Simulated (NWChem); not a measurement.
**revPBE0/6-31G(d)/SBKJC-VDZ (core potential, Cartesian functions, symtol 0.1, thermostat rescale) run of PbS (SMILES [S][Pb])**

Wanted: molecular dynamics of PbS. 

Program for the calculation: NWChem 7.3.0.

## 1. The molecule

PbS has 2 atoms, charge 0, and is taken as a singlet. SMILES: `[S][Pb]`. Geometry: the measured bond length. The run starts from this shape.

Bond lengths: S1–Pb2 2.287 Å.

## 2. A short trajectory at revPBE0/6-31G(d)/SBKJC-VDZ (core potential, Cartesian functions, symtol 0.1, thermostat rescale)

Input file m1.xyz:

```xyz
2
PbS
S      0.000000     0.000000     0.000000
Pb     0.000000     0.000000     2.286863
```

Input file m1.nw:

```
start m1
title "PbS"
memory total 2200 mb

geometry autosym 0.1 nocenter noautoz
   load format xyz m1.xyz
end

basis
   S library 6-31G*
   Pb library "sbkjc vdz ecp"
end

ecp
   Pb library "sbkjc ecp"
end

dft
   xc revpbe 0.75 cpbe96 1.0 hfexch 0.25
   mult 1
   grid coarse
   convergence energy 1e-06
   iterations 75
   vectors input hcore
   print low
end

qmd
   nstep_nucl 10
   dt_nucl 40
   targ_temp 300
   thermostat rescale
   rand_seed 96154
   print_xyz 1
end

task dft qmd
```

Command:

```sh
$ nwchem m1.nw > m1.out
```

Log:

```text
Northwest Computational Chemistry Package (NWChem) 7.3.0
             --------------------------------------------------------

           Job information
           ---------------

    nwchem branch   = 7.3.0
    use scalapack   = T
    input           = m1.nw
    prefix          = m1.
    data base       = ./m1.db
    status          = startup
    nproc           =        1

           Memory information
           ------------------

    heap     =     72089598 doubles =      550.0 Mbytes
    stack    =     72089595 doubles =      550.0 Mbytes
    global   =    144179200 doubles =     1100.0 Mbytes (distinct from heap & stack)
    total    =    288358393 doubles =     2200.0 Mbytes
    verify   = yes
    hardfail = no

           Directory information
           ---------------------

  0 permanent = .
  0 scratch   = .

[... 134 lines left out ...]
    Exchange-Corr. energy =      -26.536398732542
[... 103 lines left out ...]
         Total DFT energy =     -401.651672022222
[... 60 lines left out ...]
    Exchange-Corr. energy =      -26.534045631961
[... 104 lines left out ...]
   convergence    iter        energy       DeltaE   RMS-Dens  Diis-err    time
[... 67 lines left out ...]
           Coulomb energy =      195.152699178059
[... 90 lines left out ...]
  Dipole (a.u.)     :        7   0.000000E+00   0.000000E+00   1.557689E+00
[... 81 lines left out ...]
      One electron energy =     -584.871423267996
[... 60 lines left out ...]
 Nuclear repulsion energy =       14.628719112088
[... 8 lines left out ...]
                     irrep           alpha         beta
                     --------     --------     --------
                     a1                6.0          6.0
                     a2                0.0          0.0
                     b1                0.0          0.0
                     b2                0.0          0.0
                     e                 4.0          4.0

                         DFT ENERGY GRADIENTS

    atom               coordinates                        gradient
                 x          y          z           x          y          z
   1 S       0.000000   0.000000  -3.792013    0.000000   0.000000  -0.014568
   2 Pb      0.000000   0.000000   0.582943    0.000000   0.000000   0.014568

            QMD Run Information
            -------------------
  Kin. energy (a.u.):       10            0.000475
  Pot. energy (a.u.):       10         -401.651219
  Tot. energy (a.u.):       10         -401.650744
  Target temp. (K)  :       10              300.00
  Current temp. (K) :       10              300.00
  Dipole (a.u.)     :       10   0.000000E+00   0.000000E+00   1.574080E+00

 Task  times  cpu:        8.2s     wall:        8.2s
 Total times  cpu:        8.2s     wall:        8.2s
```

Wall time 9 s (1 thread of Intel Xeon 6975P-C (Granite Rapids), shared host); peak memory 0.089 GiB.

The path in brief:

| step | potential energy change (eV) | largest force (eV/Å) | temperature (K) |
| --- | --- | --- | --- |
| 1 | 0.0000 | 0.2842 | 300 |
| 2 | 0.0009 | 0.3387 | 300 |
| 3 | 0.0019 | 0.3925 | 300 |
| 4 | 0.0031 | 0.4455 | 300 |
| 5 | 0.0045 | 0.4979 | 300 |
| 6 | 0.0059 | 0.5494 | 300 |
| 7 | 0.0076 | 0.6004 | 300 |
| 8 | 0.0093 | 0.6506 | 300 |
| 9 | 0.0112 | 0.7002 | 300 |
| 10 | 0.0132 | 0.7491 | 300 |

## 3. Results

At revPBE0/6-31G*/SBKJC-VDZ (core potential, Cartesian functions, symtol 0.1, thermostat rescale):

```
                          quantity          value
potential energy of the last frame  -401.65122 Eh
```
